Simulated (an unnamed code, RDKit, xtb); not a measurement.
# Si3H2Cl: a search for the lowest isomer

Only the formula Si3H2Cl is given (odd number of electrons). Aim: find the structure of lowest free energy at 298.15 K, then its properties.

The funnel: GFN2-xTB relaxations, single points with a density functional, relaxations at PBE0-D3(BJ)/pcseg-1, harmonic vibrations, and a last energy at a higher level. All values are calculated.

2 further runs of the same task are left out: 2 that didn't finish.

### 1 Drawing up candidates

A program enumerates the bonding patterns with one Lewis structure each (two rings at most, one unusual centre or charged pair), with their diastereomers. O–O, O–halogen and N–halogen bonds and N–N–N chains are not drawn. That gives 11 candidates.

```csv
label,SMILES,spin
c177,Cl[SiH]1[Si]=[SiH]1,doublet
c221,[SiH]=[Si]=[SiH]Cl,doublet
c254,Cl[Si]1=[SiH][SiH]1,doublet
c417,[SiH2][Si]#[Si]Cl,doublet
c450,[SiH]/[SiH]=[Si]/Cl,doublet
c472,[SiH][Si](=[SiH])Cl,doublet
c675,[Si]=[SiH][SiH]Cl,doublet
c723,[SiH]/[SiH]=[Si]\Cl,doublet
c754,[Si]#[Si][SiH2]Cl,doublet
c831,[Si]=[Si]([SiH2])Cl,doublet
c942,Cl[Si]1=[Si][SiH2]1,doublet
```

Candidates are built by distance geometry, with a force field where one applies, in up to four conformers (letters a to d). 6 starts with atoms placed at random are added, to find patterns that the rules miss.

### 2 Search with GFN2-xTB

All 29 starts are relaxed the same way. One of them, c754a (enumerated, embedded by distance geometry and MMFF94), in full:

start.xyz

```xyz
6
c754a
Cl     0.292935    -0.059996    -2.862470
Si    -2.921536     0.110669     0.216321
Si    -0.780964     1.015424     0.372477
Si    -0.046532     1.605642    -1.744280
H     -1.147693     2.390933    -2.437242
H      1.207789     2.370463    -1.672151
```

The run is started by

```sh
$ xtb start.xyz --gfn 2 --opt --uhf 1
```

What it wrote, cut to the lines that bear on the results:

```text
* xtb version 6.7.1
[...]
          :  # basis functions                  42          :
[...]
          :  # electrons                        21          :
[...]
          :  Hamiltonian                  GFN2-xTB          :
[...]
          :  net charge                          0          :
          :  unpaired electrons                  1          :
[...]
   *** convergence criteria satisfied after 21 iterations ***
[...]
   *** GEOMETRY OPTIMIZATION CONVERGED AFTER 35 ITERATIONS ***
[...]
   *** convergence criteria satisfied after 3 iterations ***
[...]
         ::                     SUMMARY                     ::
         :::::::::::::::::::::::::::::::::::::::::::::::::::::
         :: total energy             -10.693664861178 Eh    ::
         :: gradient norm              0.000470913308 Eh/a0 ::
         :: HOMO-LUMO gap              1.097634599158 eV    ::
         ::.................................................::
         :: SCC energy               -10.744523133859 Eh    ::
         :: -> isotropic ES            0.029219485561 Eh    ::
         :: -> anisotropic ES         -0.035663337255 Eh    ::
         :: -> anisotropic XC         -0.037062476073 Eh    ::
         :: -> dispersion             -0.005705536583 Eh    ::
         :: repulsion energy           0.050858272681 Eh    ::
         :: add. restraining           0.000000000000 Eh    ::
         :: total charge               0.000000000000 e     ::
         :::::::::::::::::::::::::::::::::::::::::::::::::::::
[...]
        11        1.0028           -0.2707780              -7.3682 (HOMO)
        12                         -0.2304406              -6.2706 (LUMO)
[...]
     #   Z          covCN         q      C6AA      α(0)
     1  17 Cl       0.803    -0.506   115.841    16.465
     2  14 Si       0.971     0.190   234.594    33.278
     3  14 Si       1.932     0.121   197.651    29.882
     4  14 Si       3.580     0.415   100.549    19.278
     5   1 H        0.913    -0.110     5.929     3.809
     6   1 H        0.913    -0.111     5.966     3.821
[...]
     #   Z sym  total        # sym  WBO       # sym  WBO       # sym  WBO
 ---------------------------------------------------------------------------
     1  17 Cl   0.826 --     4 Si   0.756
     2  14 Si   2.736 --     3 Si   2.398     4 Si   0.326
     3  14 Si   3.575 --     2 Si   2.398     4 Si   1.089
     4  14 Si   3.910 --     3 Si   1.089     5 H    0.869     6 H    0.869
                             1 Cl   0.756     2 Si   0.326
     5   1 H    0.969 --     4 Si   0.869
     6   1 H    0.969 --     4 Si   0.869
 ---------------------------------------------------------------------------
[...]
molecular dipole:
                 x           y           z       tot (Debye)
 q only:       -1.554       0.864       2.699
   full:       -0.264       0.714       0.718       2.659
molecular quadrupole (traceless):
[...]
          | TOTAL ENERGY              -10.693664861178 Eh   |
          | GRADIENT NORM               0.000470913308 Eh/α |
          | HOMO-LUMO GAP               1.097634599158 eV   |
           -------------------------------------------------
[...]
```

### 3 Distinct minima at GFN2-xTB

28 of the 29 relaxations converged; 7 ended on a minimum already found. 21 distinct structures remain:

```csv
label,start,SMILES after,spin,energy (kcal/mol),note
c754a,drawn,[Si]#[Si][SiH2]Cl,doublet,0.0,
c942a,drawn,[SiH2][Si]#[Si]Cl,doublet,7.4,bonds changed
c942b,drawn,[SiH2][Si]#[Si]Cl,doublet,7.4,bonds changed
c831a,drawn,[Si]=[Si]([SiH2])Cl,doublet,9.7,
c203,random and drawn,[SiH2][Si][Si][Cl] ‡,doublet,11.6,
c305,random,[SiH][SiH][Si]Cl,doublet,11.7,
c493,random,[SiH]=[Si]=[SiH]Cl,doublet,12.7,
c221a,drawn,[SiH]=[Si]=[SiH]Cl,doublet,13.2,
c472a,drawn,[SiH][Si](=[SiH])Cl,doublet,13.5,
c254b,drawn,[SiH][Si](=[SiH])Cl,doublet,13.5,bonds changed
c136,random,[SiH]=[Si]=[SiH]Cl,doublet,14.0,
c723b,drawn,[SiH]/[SiH]=[Si]\Cl,doublet,14.4,
c675a,drawn,[Si]=[SiH][SiH]Cl,doublet,14.4,
c675b,drawn,[Si]=[SiH][SiH]Cl,doublet,14.5,
c177b,drawn,[SiH]=[Si]=[SiH]Cl,doublet,14.7,bonds changed
c221b,drawn,[SiH]=[Si]=[SiH]Cl,doublet,14.8,
c450a,drawn,[SiH][SiH][Si][Cl] ‡,doublet,14.9,
c450b,drawn,[SiH][SiH][Si][Cl] ‡,doublet,15.1,
c177a,drawn,[Cl][SiH]1[Si][SiH]1 ‡,doublet,25.2,
c460,random,[SiH2]Cl.[Si][Si],doublet,43.3,loosely bound
c180,random,Cl.[H].[Si][Si][Si],doublet,63.2,fell apart
```

‡ marks the bonded skeleton alone, with all bonds drawn single: no Lewis structure was assigned that passes a check against the bond lengths.

GFN2-xTB has no spin polarisation, so it can't rank spin states and is rough for open shells.

### 4 Single points on the low minima

A choice of the minima (the low ones first, few conformers of a pattern, up to a cap) and the lowest that fell apart get a single point at r2SCAN-D4/def2-SVP on the tight-binding geometry, and one at HF/STO-3G for comparison. Within 25 kcal/mol but not screened, among others: c203, c136, c177b, c221b. The first, c754a:

input.yaml

```yaml
crystal:
  periodic: [false, false, false]
  atoms:
    - {symbol: Cl, position_ang: [0.012069, -0.181152, -2.875193]}
    - {symbol: Si, position_ang: [-2.715510, 0.227459, 1.362509]}
    - {symbol: Si, position_ang: [-1.432582, 1.097092, -0.143695]}
    - {symbol: Si, position_ang: [-0.082609, 1.681075, -1.867967]}
    - {symbol: H, position_ang: [-0.523979, 2.600506, -2.940286]}
    - {symbol: H, position_ang: [1.346608, 2.008156, -1.662713]}
basis:
  gaussian: {orbitals: def2-SVP}
magnetization: {spin_polarized: true, initial_magnetization: 1}
hamiltonian: {xc: {name: r2SCAN}, dispersion: d4}
output: {orbitals: {seedname: orbitals}}
scf: {lower_state_search: off}
```

The run is started by

```sh
$ dft run input.yaml --threads 1 --pin off --max-ram 2610MiB --events-out events.jsonl --progress --plain --runs-dir runs
```

What it wrote, cut to the lines that bear on the results:

```text
Warning: RAYON_NUM_THREADS=1 ignored (pool sized by the plan → 1); use --threads N
Functional definition: r2SCAN
  name "r2SCAN"
[...]
899 factors; their error is unknown
[...]
mean field -36171.65439615 eV, -1329.2837810304 hartree, gradient 6.8e-6 eV, S^2 0.758935; 0 other end points of the search recorded, 0 dependent functions left out
reference -36171.65440667 eV, -1329.2837814171 hartree; 31, 30 occupied and 51, 52 virtual orbitals, 899 factors
Total energy: -36171.70339887 eV, -1329.2855818473 hartree
Checks for a lower state left out: stability, starts, cluster_reference, orbital_swaps, neighbouring_geometries, increment
```

It took 17 s on 1 thread of Intel Xeon at 2.50GHz (Skylake/Cascade Lake), shared host.

Relative energies in kcal/mol, each column from its lowest structure that stays in one piece:

```csv
label,SMILES,spin,GFN2-xTB,HF/STO-3G,r2SCAN-D4/def2-SVP
c754a,[Si]#[Si][SiH2]Cl,doublet,0.0,3.4,0.0
c305,[SiH][SiH][Si]Cl,doublet,11.7,0.0,11.0
c942a,[SiH2][Si]#[Si]Cl,doublet,7.4,20.0,12.7
c942b,[SiH2][Si]#[Si]Cl,doublet,7.4,20.5,12.7
c723b,[SiH]/[SiH]=[Si]\Cl,doublet,14.4,5.0,15.4
c831a,[Si]=[Si]([SiH2])Cl,doublet,9.7,17.0,15.8
c450a,[SiH][SiH][Si][Cl] ‡,doublet,14.9,6.2,16.1
c675a,[Si]=[SiH][SiH]Cl,doublet,14.4,9.5,16.2
c675b,[Si]=[SiH][SiH]Cl,doublet,14.5,9.5,16.3
c450b,[SiH][SiH][Si][Cl] ‡,doublet,15.1,8.4,16.8
c254b,[SiH][Si](=[SiH])Cl,doublet,13.5,22.0,19.1
c472a,[SiH][Si](=[SiH])Cl,doublet,13.5,22.5,19.4
c221a,[SiH]=[Si]=[SiH]Cl,doublet,13.2,41.3,23.2
c493,[SiH]=[Si]=[SiH]Cl,doublet,12.7,83.4,54.5
c180,Cl.[H].[Si][Si][Si],doublet,63.2,153.9,86.0
```

‡ marks the bonded skeleton alone, with all bonds drawn single: no Lewis structure was assigned that passes a check against the bond lengths.

Measured from c754a, GFN2-xTB misplaces c493 by 42 kcal/mol against r2SCAN-D4/def2-SVP, so minima dropped on its energies alone could hide the lowest isomer.

### 5 Third filter: density-functional geometries

5 candidates are relaxed at PBE0-D3(BJ)/pcseg-1 (chosen among the lowest in one piece). The first, c754a:

input.yaml: that of step 4 with these lines changed.

```diff
@@ -10,6 +10,5 @@
 basis:
-  gaussian: {orbitals: def2-SVP}
+  gaussian: {orbitals: pcseg-1.json}
 magnetization: {spin_polarized: true, initial_magnetization: 1}
-hamiltonian: {xc: {name: r2SCAN}, dispersion: d4}
-output: {orbitals: {seedname: orbitals}}
-scf: {lower_state_search: off}
+hamiltonian: {xc: {name: PBE0}, dispersion: d3bj}
+relax: {f_tol: 0.003}
```

The basis set pcseg-1 is read from a file made from the Basis Set Exchange's data (not shown).

The run is started by

```sh
$ dft run input.yaml --threads 1 --pin off --max-ram 2610MiB --events-out events.jsonl --progress --plain --runs-dir runs
```

What it wrote:

```text
Warning: RAYON_NUM_THREADS=1 ignored (pool sized by the plan → 1); use --threads N
The last accepted step is kept in runs//last_step.txt (removed where the run ends without a failure and the disk answers)
Functional definition: PBE0
  name "PBE0"
  parameter a = 0.25
  parameter kappa = 0.804
  parameter beta = 0.06672455060314922
  exchange = (1 - a)*pbe_x(kappa = kappa, mu = beta*pi^2/3) + a*exact_x
  correlation = pbe_c(beta = beta)
815 factors; integrals over basis functions are off by at most 7.6e-5 eV
mean field evaluation 1: about -36169.5308 eV, gradient 8.8e0 eV
mean field evaluation 2: about -36169.2635 eV, gradient 1.0e1 eV
mean field evaluation 4: about -36170.1893 eV, gradient 1.0e0 eV
mean field evaluation 8: about -36170.2877 eV, gradient 3.9e-2 eV
mean field evaluation 16: about -36170.2879 eV, gradient 3.7e-3 eV
mean field evaluation 32: about -36170.2879 eV, gradient 6.6e-5 eV
mean field -36170.28786105 eV, -1329.2335617918 hartree, gradient 1.3e-7 eV, S^2 0.756060; 6 other end points of the search recorded, 0 dependent functions left out
the calculation of the forces begins
reference -36170.28789166 eV, -1329.2335629166 hartree; 31, 30 occupied and 51, 52 virtual orbitals, 815 factors
relax step   1: F+E_penalty+E_count = -36170.48639742 eV  Δ(F+E_penalty+E_count) = +0.000e0 eV  max|allowed force component| = 1.367e0 eV/Å  Δτ_max = 0.0000 Å  (183 SCF iters, accepted)
these checks for a lower state are left out or cut short: starts, cluster_reference, orbital_swaps, neighbouring_geometries, increment
815 factors; integrals over basis functions are off by at most 8.4e-5 eV
mean field evaluation 64: about -36170.3144 eV, gradient 1.5e-1 eV
mean field -36170.40325557 eV, -1329.2378024622 hartree, gradient 1.2e-9 eV, S^2 0.758985; 0 other end points of the search recorded, 0 dependent functions left out
the calculation of the forces begins
reference -36170.40328655 eV, -1329.2378036006 hartree; 31, 30 occupied and 51, 52 virtual orbitals, 815 factors
relax step   2: F+E_penalty+E_count = -36170.60072074 eV  Δ(F+E_penalty+E_count) = -1.143e-1 eV  max|allowed force component| = 5.705e-1 eV/Å  Δτ_max = 0.1595 Å  (139 SCF iters, accepted)
these checks for a lower state are left out or cut short: starts, cluster_reference, orbital_swaps, neighbouring_geometries, increment
815 factors; integrals over basis functions are off by at most 9.1e-5 eV
mean field evaluation 96: about -36170.4197 eV, gradient 2.3e-4 eV
mean field -36170.41966507 eV, -1329.2384055004 hartree, gradient 1.7e-8 eV, S^2 0.755391; 0 other end points of the search recorded, 0 dependent functions left out
the calculation of the forces begins
reference -36170.41969695 eV, -1329.2384066720 hartree; 31, 30 occupied and 51, 52 virtual orbitals, 815 factors
relax step   3: F+E_penalty+E_count = -36170.61260895 eV  Δ(F+E_penalty+E_count) = -1.189e-2 eV  max|allowed force component| = 7.198e-1 eV/Å  Δτ_max = 0.1306 Å  (196 SCF iters, accepted)
[... from here on, the SCF cycles and remarks between the steps are left out ...]
relax step   4: F+E_penalty+E_count = -36170.68557276 eV  Δ(F+E_penalty+E_count) = -7.296e-2 eV  max|allowed force component| = 1.177e-1 eV/Å  Δτ_max = 0.1303 Å  (78 SCF iters, accepted)
relax step   5: F+E_penalty+E_count = -36170.68858934 eV  Δ(F+E_penalty+E_count) = -3.017e-3 eV  max|allowed force component| = 2.869e-2 eV/Å  Δτ_max = 0.0272 Å  (126 SCF iters, accepted)
relax step   6: F+E_penalty+E_count = -36170.68867637 eV  Δ(F+E_penalty+E_count) = -8.703e-5 eV  max|allowed force component| = 7.540e-3 eV/Å  Δτ_max = 0.0044 Å  (70 SCF iters, accepted)
relax step   7: F+E_penalty+E_count = -36170.68878729 eV  Δ(F+E_penalty+E_count) = -1.109e-4 eV  max|allowed force component| = 2.570e-2 eV/Å  Δτ_max = 0.0140 Å  (73 SCF iters, accepted)
relax step   8: F+E_penalty+E_count = -36170.68905691 eV  Δ(F+E_penalty+E_count) = -2.696e-4 eV  max|allowed force component| = 2.256e-2 eV/Å  Δτ_max = 0.0329 Å  (124 SCF iters, accepted)
relax step   9: F+E_penalty+E_count = -36170.68211928 eV  Δ(F+E_penalty+E_count) = +6.938e-3 eV  max|allowed force component| = 3.413e-1 eV/Å  Δτ_max = 0.1957 Å  (82 SCF iters, rejected (line search))
relax step  10: F+E_penalty+E_count = -36170.68922321 eV  Δ(F+E_penalty+E_count) = -1.663e-4 eV  max|allowed force component| = 5.700e-3 eV/Å  Δτ_max = 0.0217 Å  (82 SCF iters, accepted)
relax step  11: F+E_penalty+E_count = -36170.68908472 eV  Δ(F+E_penalty+E_count) = +1.385e-4 eV  max|allowed force component| = 5.806e-2 eV/Å  Δτ_max = 0.0722 Å  (126 SCF iters, rejected (line search))
relax step  12: F+E_penalty+E_count = -36170.68925773 eV  Δ(F+E_penalty+E_count) = -3.452e-5 eV  max|allowed force component| = 2.864e-2 eV/Å  Δτ_max = 0.0349 Å  (126 SCF iters, accepted)
relax step  13: F+E_penalty+E_count = -36170.68933939 eV  Δ(F+E_penalty+E_count) = -8.167e-5 eV  max|allowed force component| = 1.984e-2 eV/Å  Δτ_max = 0.0125 Å  (116 SCF iters, accepted)
relax step  14: F+E_penalty+E_count = -36170.68935260 eV  Δ(F+E_penalty+E_count) = -1.321e-5 eV  max|allowed force component| = 1.283e-2 eV/Å  Δτ_max = 0.0021 Å  (68 SCF iters, accepted)
relax step  15: F+E_penalty+E_count = -36170.68937177 eV  Δ(F+E_penalty+E_count) = -1.918e-5 eV  max|allowed force component| = 9.188e-4 eV/Å  Δτ_max = 0.0055 Å  (121 SCF iters, accepted)
relax step  16: F+E_penalty+E_count = -36170.68938113 eV  Δ(F+E_penalty+E_count) = -9.357e-6 eV  max|allowed force component| = 3.481e-3 eV/Å  Δτ_max = 0.0153 Å  (72 SCF iters, accepted)
these checks for a lower state are left out or cut short: starts, cluster_reference, orbital_swaps, neighbouring_geometries, increment
815 factors; integrals over basis functions are off by at most 8.3e-5 eV
mean field evaluation 288: about -36170.4951 eV, gradient 5.8e-8 eV
mean field -36170.49505534 eV, -1329.2411760418 hartree, gradient 9.3e-8 eV, S^2 0.754685; 0 other end points of the search recorded, 0 dependent functions left out
the calculation of the forces begins
reference -36170.49508728 eV, -1329.2411772155 hartree; 31, 30 occupied and 51, 52 virtual orbitals, 815 factors
relax step  17: F+E_penalty+E_count = -36170.68938213 eV  Δ(F+E_penalty+E_count) = -9.965e-7 eV  max|allowed force component| = 7.611e-4 eV/Å  Δτ_max = 0.0022 Å  (110 SCF iters, accepted)
815 factors; integrals over basis functions are off by at most 8.3e-5 eV
mean field evaluation 320: about -36170.4951 eV, gradient 9.3e-5 eV
mean field evaluation 352: about -36170.3219 eV, gradient 1.5e0 eV
mean field -36170.49505534 eV, -1329.2411760418 hartree, gradient 9.3e-8 eV, S^2 0.754685; 7 other end points of the search recorded, 0 dependent functions left out
the calculation of the forces begins
reference -36170.49508728 eV, -1329.2411772155 hartree; 31, 30 occupied and 51, 52 virtual orbitals, 815 factors
Total energy: -36170.68941407 eV, -1329.2483185931 hartree
Atom 0 at     0.160676    -0.187878    -3.094851 Å, force     0.000123     0.000230    -0.000016 eV/Å
Atom 1 at    -2.699914     0.317441     1.373284 Å, force     0.000454     0.000320    -0.000543 eV/Å
Atom 2 at    -1.419008     1.229747    -0.097431 Å, force    -0.000256    -0.000292     0.000315 eV/Å
Atom 3 at    -0.060253     1.537446    -1.963619 Å, force    -0.000695    -0.000345     0.000761 eV/Å
Atom 4 at    -0.670484     2.577670    -2.836151 Å, force     0.000253     0.000048    -0.000219 eV/Å
Atom 5 at     1.292980     1.958710    -1.508577 Å, force     0.000122     0.000040    -0.000298 eV/Å
Dipole moment:     0.047667     0.227200     0.035435 e Å
```

Wall time 7.9 min (1 thread of Intel Xeon at 2.50GHz (Skylake/Cascade Lake), shared host).

Energy change by step (eV): 0.0000, -0.1143, -0.1262, -0.1992, -0.2022, -0.2023, -0.2024, -0.2027, -0.1957, -0.2028, -0.2027, -0.2029, -0.2029, -0.2030, -0.2030, -0.2030, -0.2030.

After the run. Bond lengths: Si2–Si3 2.153 Å, Cl1–Si4 2.075 Å, Si3–Si4 2.329 Å, Si4–H5 1.489 Å, Si4–H6 1.489 Å. Angles: Si2–Si3–Si4 161.9°, Cl1–Si4–Si3 112.9°, Cl1–Si4–H5 107.8°, Cl1–Si4–H6 107.8°, Si3–Si4–H5 108.8°, Si3–Si4–H6 108.8°, H5–Si4–H6 110.7°.

### 6 The relaxed candidates

```csv
label,spin,r2SCAN-D4/def2-SVP (kcal/mol),"PBE0-D3(BJ)/pcseg-1, relaxed (kcal/mol)",time,note
c942a,doublet,12.7,0.0,7.8 min,rearranged to Cl[Si]1=[Si][SiH2]1
c942b,doublet,12.7,0.0,8.5 min,same minimum as c942a
c754a,doublet,0.0,9.1,7.9 min,
c305,doublet,11.0,17.1,5.1 min,
c723b,doublet,15.4,21.5,4.1 min,
```

c942a: Bond lengths: Cl1–Si3 2.060 Å, Si2–Si3 2.168 Å, Si2–Si4 2.374 Å, Si3–Si4 2.311 Å, Si4–H5 1.496 Å, Si4–H6 1.496 Å. Angles: Cl1–Si3–Si2 149.5°, Cl1–Si3–Si4 139.2°, Si2–Si3–Si4 63.9°, Si3–Si2–Si4 61.0°, Si2–Si4–Si3 55.1°, Si2–Si4–H5 131.6°, Si2–Si4–H6 114.1°, Si3–Si4–H5 110.3°, Si3–Si4–H6 132.1°, H5–Si4–H6 107.7°.

c942b: Bond lengths: Cl1–Si3 2.060 Å, Si2–Si3 2.168 Å, Si2–Si4 2.374 Å, Si3–Si4 2.311 Å, Si4–H5 1.496 Å, Si4–H6 1.496 Å. Angles: Cl1–Si3–Si2 149.5°, Cl1–Si3–Si4 139.3°, Si2–Si3–Si4 63.9°, Si3–Si2–Si4 61.0°, Si2–Si4–Si3 55.1°, Si2–Si4–H5 131.6°, Si2–Si4–H6 114.1°, Si3–Si4–H5 110.3°, Si3–Si4–H6 132.1°, H5–Si4–H6 107.7°.

c754a: Bond lengths: Si2–Si3 2.153 Å, Cl1–Si4 2.075 Å, Si3–Si4 2.329 Å, Si4–H5 1.489 Å, Si4–H6 1.489 Å. Angles: Si2–Si3–Si4 161.9°, Cl1–Si4–Si3 112.9°, Cl1–Si4–H5 107.8°, Cl1–Si4–H6 107.8°, Si3–Si4–H5 108.8°, Si3–Si4–H6 108.8°, H5–Si4–H6 110.7°.

c305: Bond lengths: Si2–Si3 2.192 Å, Cl1–Si4 2.111 Å, Si3–Si4 2.342 Å, Si2–H5 1.503 Å, Si3–H6 1.499 Å. Angles: Si2–Si3–Si4 98.4°, Cl1–Si4–Si3 104.3°, Si2–Si3–H6 110.7°, Si4–Si3–H6 110.2°, Si3–Si2–H5 116.4°.

(Part 1 of 2 ends here.)
